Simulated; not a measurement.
# CuCl2: a closer look at a trial structure

Method: DFT PBE, scalar-relativistic, plane waves, PAW.

## 1. The structure to begin with

Symmetry: P4/mmm, No. 123, tetragonal system. The conventional cell has a = 4.525 Å, b = 4.525 Å, c = 23.800 Å, α = 90.00°, β = 90.00°, γ = 90.00°. Cu (site symmetry 4/mmm) has 4 Cl at 2.26 Å as nearest neighbours. Cl (site symmetry mmm) is surrounded by 2 Cu at 2.26 Å.

Coordinates:

```
Cu Cl
1.0
     4.52455    0.00000    0.00000
     0.00000    4.52455    0.00000
     0.00000    0.00000   23.80000
Cu Cl
1 2
Direct
  0.00000 0.00000 0.29412
  0.00000 0.50000 0.29412
  0.50000 0.00000 0.29412
```

The cell was relaxed beforehand at this level, starting from a generated guess, and another structure or a mixture of phases may lie lower. At a tolerance of 0.05 Å it has layer group p4/mmm (No. 61); it has 6.82 Å²/atom, an uncorrected energy of -0.35 eV/atom over the elements.

It is a sheet, periodic along a and b, with vacuum along c; volumes and pressures of the box carry no meaning, and space groups named for it are those of the box.

## 2. Bands, states and charges

The input, input.yaml:

```yaml
crystal:
  lattice:
    - [4.5245466695, 0.0, 0.0]
    - [0.0, 4.5245466695, 0.0]
    - [0.0, 0.0, 23.8]
  atoms:
    - { symbol: Cu, position: [0.0, 0.0, 0.2941176471] }
    - { symbol: Cl, position: [0.0, 0.5, 0.2941176471] }
    - { symbol: Cl, position: [0.5, 0.0, 0.2941176471] }
  periodic: [true, true, false]
basis:
  ecutwfc: 420
kpoints:
  mp_grid: { grid: [10, 10, 1] }
  band_path:
    path: [[0.0, 0.0, 0.0], [0.0, 0.5, 0.0], [0.5, 0.5, 0.0], [0.0, 0.0, 0.0]]
    npoints: 14
hamiltonian:
  xc: pbe
scf:
  occupations: { method: gaussian, width: 0.1 }
  n_extra_bands: 7
output:
  forces: true
  stress: true
  eigenvalues: true
  populations: true
  dos: { projected: true, de: 0.02, nscf_kmesh: { grid: [12, 12, 1] } }
  bader: true
  write_density: true
  write_potential: true
  elf: true
  volumetric_format: npy
```

On the command line:

```
$ dft run input.yaml --threads 1 --pin off --max-ram 2048MiB --backend cpu --events-out ev --progress --plain --runs-dir out
```

What time and memory should one allow on 1 thread of Intel Xeon Platinum 8259CL at 2.50GHz (Skylake/Cascade Lake), shared host?

About 2.1 min, with a peak of 0.75 GiB.
